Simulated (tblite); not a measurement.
# C2H7BFS− (SMILES CS[BH2-]CF): GFN2-xTB

We compute a geometry optimisation of C2H7BFS−. The job is set up through a Python script.

The calculation is run with tblite 0.8.0.

8 further runs of the same task are left out: 8 set aside as unsound or not needed.

## Step 1: The structure to begin with

C2H7BFS− has 12 atoms, charge -1, and is taken as a singlet. As SMILES, `CS[BH2-]CF`. The shape is that of a GFN2-xTB optimisation. This is one conformer, not always the lowest. The run starts from this shape.

Bond lengths: C1–S2 1.821 Å, S2–B3 1.957 Å, B3–C4 1.638 Å, C4–F5 1.409 Å, C1–H6 1.088 Å, C1–H7 1.089 Å, C1–H8 1.088 Å, B3–H9 1.198 Å, B3–H10 1.204 Å, C4–H11 1.099 Å, C4–H12 1.098 Å. Some angles: C1–S2–B3 100.1°, S2–B3–C4 105.7°, B3–C4–F5 113.6°, S2–C1–H6 109.1°, S2–C1–H7 110.0°, S2–C1–H8 108.3°, S2–B3–H9 105.9°, S2–B3–H10 106.7°, C4–B3–H9 111.9°, C4–B3–H10 112.8°.

## Step 2: A structure relaxation at GFN2-xTB

Input file start.xyz:

```xyz
12

C     -1.335080     0.726410     1.199210
S      0.408980     1.205720     0.987610
B      0.754960     0.470050    -0.792660
C      0.852240    -1.152200    -0.590860
F      1.193450    -1.848010    -1.767020
H     -1.898070     1.033090     0.319670
H     -1.411670    -0.352660     1.325300
H     -1.722140     1.226620     2.084360
H      1.798800     0.940850    -1.144310
H     -0.170760     0.798620    -1.488290
H     -0.093790    -1.611770    -0.270640
H      1.623070    -1.436730     0.137630
```

Input file script.py:

```python
import json
import numpy as np
from tblite.interface import Calculator
from tblite.interface import symbols_to_numbers
from scipy.optimize import minimize

symbols = list(map(str, np.loadtxt("start.xyz", skiprows=2, usecols=0, dtype=str, ndmin=1)))
numbers = np.array(symbols_to_numbers(symbols))
positions = np.loadtxt("start.xyz", skiprows=2, usecols=(1, 2, 3), ndmin=2) / 0.52917721

calc = Calculator("GFN2-xTB", numbers, positions, charge=-1, uhf=0)
calc.set("verbosity", 0)
calc.set("accuracy", 0.01)
last, frames, energies, grads = [None], [], [], []

def fun(x):
    calc.update(x.reshape(-1, 3))
    last[0] = calc.singlepoint(last[0])
    return float(last[0].get('energy')), last[0].get('gradient').ravel()

def show(x):
    e, g = fun(x)
    frames.append(x.reshape(-1, 3).tolist())
    energies.append(e)
    grads.append(g.reshape(-1, 3).tolist())
    print(f"{len(energies) - 1:4d} {e:16.9f} {np.abs(g).max():12.3e} {np.linalg.norm(g):12.3e}")

print("step      energy/Eh       max grad     grad norm")
show(positions.ravel())
opt = minimize(fun, positions.ravel(), jac=True, method="BFGS", callback=show, options={"gtol": 3e-05, "maxiter": 500})
print("converged:", opt.success, "-", opt.message)
fun(opt.x)
res = last[0]
final = opt.x.reshape(-1, 3)
print("final geometry (angstrom)")
for s, p in zip(symbols, final * 0.529177210903):
    print(f"{s:<2} {p[0]:12.6f} {p[1]:12.6f} {p[2]:12.6f}")
print(f"Total energy: {res.get('energy'):.8f} Eh")
eps = np.atleast_2d(res.get("orbital-energies")) * 27.211386
occ = np.atleast_2d(res.get("orbital-occupations"))
filled = occ.sum(axis=0) if eps.shape[0] == 1 else occ[0]
homo = np.nonzero(filled > 0.5)[0].max()
print(f"HOMO {eps[0, homo]:.4f} eV")
if homo + 1 < eps.shape[1]:
    print(f"LUMO {eps[0, homo + 1]:.4f} eV, gap {eps[0, homo + 1] - eps[0, homo]:.4f} eV")
mu = res.get("dipole") * 2.541746
print(f"|mu|: {np.linalg.norm(mu):.4f} D, components " + " ".join(f"{c:.4f}" for c in mu))
q = res.get("charges")
print("Charges:", " ".join(f"{s}{i + 1}={c:+.4f}" for i, (s, c) in enumerate(zip(symbols, q))))
out = {k: np.asarray(res.get(k)).tolist() for k in ("energy", "gradient", "charges", "dipole", "orbital-energies", "orbital-occupations")}
out.update(symbols=symbols, positions=(positions * 0.529177210903).tolist(), final=final.tolist(), frames=frames, step_energies=energies, grads=grads, success=bool(opt.success))
json.dump(out, open("results.json", "w"))
```

Started as:

```
$ python script.py
```

The log of the run:

```text
step      energy/Eh       max grad     grad norm
   0    -17.304745869    2.012e-04    4.696e-04
   1    -17.304746056    1.353e-04    3.364e-04
   2    -17.304746288    9.921e-05    2.088e-04
   3    -17.304746351    8.242e-05    2.008e-04
   4    -17.304746424    6.273e-05    1.608e-04
   5    -17.304746462    5.088e-05    1.295e-04
   6    -17.304746492    6.661e-05    1.316e-04
   7    -17.304746527    7.984e-05    1.557e-04
   8    -17.304746580    7.144e-05    1.868e-04
   9    -17.304746650    1.032e-04    2.083e-04
  10    -17.304746732    1.082e-04    2.178e-04
  11    -17.304746820    9.389e-05    2.191e-04
  12    -17.304746905    8.570e-05    2.167e-04
  13    -17.304746989    8.728e-05    2.222e-04
  14    -17.304747088    1.609e-04    2.519e-04
  15    -17.304747228    2.095e-04    3.086e-04
  16    -17.304747425    2.035e-04    3.607e-04
  17    -17.304747651    1.325e-04    3.554e-04
  18    -17.304747844    1.095e-04    3.052e-04
  19    -17.304748001    1.097e-04    2.904e-04
  20    -17.304748166    1.647e-04    3.276e-04
  21    -17.304748384    1.694e-04    3.741e-04
  22    -17.304748634    1.332e-04    3.713e-04
  23    -17.304748856    1.267e-04    3.262e-04
  24    -17.304749034    1.238e-04    3.045e-04
  25    -17.304749201    1.443e-04    3.037e-04
  26    -17.304749353    1.291e-04    2.744e-04
[... 46 lines of this table left out ...]
  73    -17.304753243    1.498e-04    2.985e-04
  74    -17.304753406    1.081e-04    2.867e-04
  75    -17.304753585    1.088e-04    2.931e-04
  76    -17.304753793    1.451e-04    3.139e-04
  77    -17.304754009    1.521e-04    3.128e-04
  78    -17.304754197    1.199e-04    2.679e-04
  79    -17.304754322    7.479e-05    2.024e-04
  80    -17.304754392    5.596e-05    1.481e-04
  81    -17.304754439    4.216e-05    1.237e-04
  82    -17.304754471    4.053e-05    1.131e-04
  83    -17.304754489    3.728e-05    1.021e-04
  84    -17.304754507    3.159e-05    9.020e-05
  85    -17.304754531    2.883e-05    7.522e-05
converged: True - Optimization terminated successfully.
final geometry (angstrom)
C     -1.329291     0.714087     1.203616
S      0.409418     1.211852     0.988854
B      0.762357     0.478455    -0.790458
C      0.840340    -1.145589    -0.596824
F      1.176033    -1.839293    -1.776204
H     -1.882314     0.953960     0.297875
H     -1.390040    -0.355890     1.397519
H     -1.740579     1.261488     2.048768
H      1.813644     0.940672    -1.130994
H     -0.154353     0.819289    -1.492365
H     -0.111508    -1.595767    -0.281174
H      1.606282    -1.443275     0.131387
Total energy: -17.30475453 Eh
HOMO -4.4497 eV
LUMO 0.0714 eV, gap 4.5211 eV
|mu|: 5.4556 D, components -4.5850 -2.4772 1.6140
Charges: C1=-0.0077 S2=-0.5121 B3=+0.2497 C4=+0.0388 F5=-0.3325 H6=+0.0134 H7=+0.0024 H8=+0.0092 H9=-0.2016 H10=-0.2187 H11=-0.0249 H12=-0.0160
```

Wall time 0.72 s (1 thread of Arm Neoverse V2, shared host); peak memory 0.083 GiB.

The path in brief:

| step | energy from the first frame kept (eV) | largest force (eV/Å) |
| --- | --- | --- |
| 0 | 0.0000 | 0.0112 |
| 4 | 0.0000 | 0.0036 |
| 8 | 0.0000 | 0.0044 |
| 12 | 0.0000 | 0.0048 |
| 16 | 0.0000 | 0.0113 |
| 20 | -0.0001 | 0.0088 |
| 24 | -0.0001 | 0.0067 |
| 28 | -0.0001 | 0.0056 |
| 32 | -0.0001 | 0.0119 |
| 36 | -0.0001 | 0.0083 |
| 40 | -0.0002 | 0.0033 |
| 44 | -0.0002 | 0.0031 |
| 48 | -0.0002 | 0.0058 |
| 52 | -0.0002 | 0.0025 |
| 56 | -0.0002 | 0.0019 |
| 60 | -0.0002 | 0.0026 |
| 64 | -0.0002 | 0.0031 |
| 68 | -0.0002 | 0.0061 |
| 72 | -0.0002 | 0.0100 |
| 76 | -0.0002 | 0.0086 |
| 80 | -0.0002 | 0.0035 |
| 84 | -0.0002 | 0.0021 |
| 85 | -0.0002 | 0.0017 |

After the run. Bond lengths: C1–S2 1.821 Å, S2–B3 1.957 Å, B3–C4 1.637 Å, C4–F5 1.409 Å, C1–H6 1.088 Å, C1–H7 1.089 Å, C1–H8 1.088 Å, B3–H9 1.198 Å, B3–H10 1.204 Å, C4–H11 1.099 Å, C4–H12 1.098 Å. Some angles: C1–S2–B3 100.2°, S2–B3–C4 105.8°, B3–C4–F5 113.6°, S2–C1–H6 109.1°, S2–C1–H7 110.0°, S2–C1–H8 108.4°, S2–B3–H9 105.8°, S2–B3–H10 106.7°, C4–B3–H9 112.0°, C4–B3–H10 112.7°.

## Step 3: Summary of results

Level: GFN2-xTB.

| quantity | value |
| --- | --- |
| total energy at the end | -17.30475 Eh |
| HOMO energy | -4.45 eV |
| LUMO energy | 0.07 eV |
| HOMO–LUMO gap | 4.52 eV |

In words: At the final geometry: Bond lengths: C1–S2 1.821 Å, S2–B3 1.957 Å, B3–C4 1.637 Å, C4–F5 1.409 Å, C1–H6 1.088 Å, C1–H7 1.089 Å, C1–H8 1.088 Å, B3–H9 1.198 Å, B3–H10 1.204 Å, C4–H11 1.099 Å, C4–H12 1.098 Å. Some angles: C1–S2–B3 100.2°, S2–B3–C4 105.8°, B3–C4–F5 113.6°, S2–C1–H6 109.1°, S2–C1–H7 110.0°, S2–C1–H8 108.4°, S2–B3–H9 105.8°, S2–B3–H10 106.7°, C4–B3–H9 112.0°, C4–B3–H10 112.7°. The optimisation took 85 steps and changed the energy by -0.000 eV.
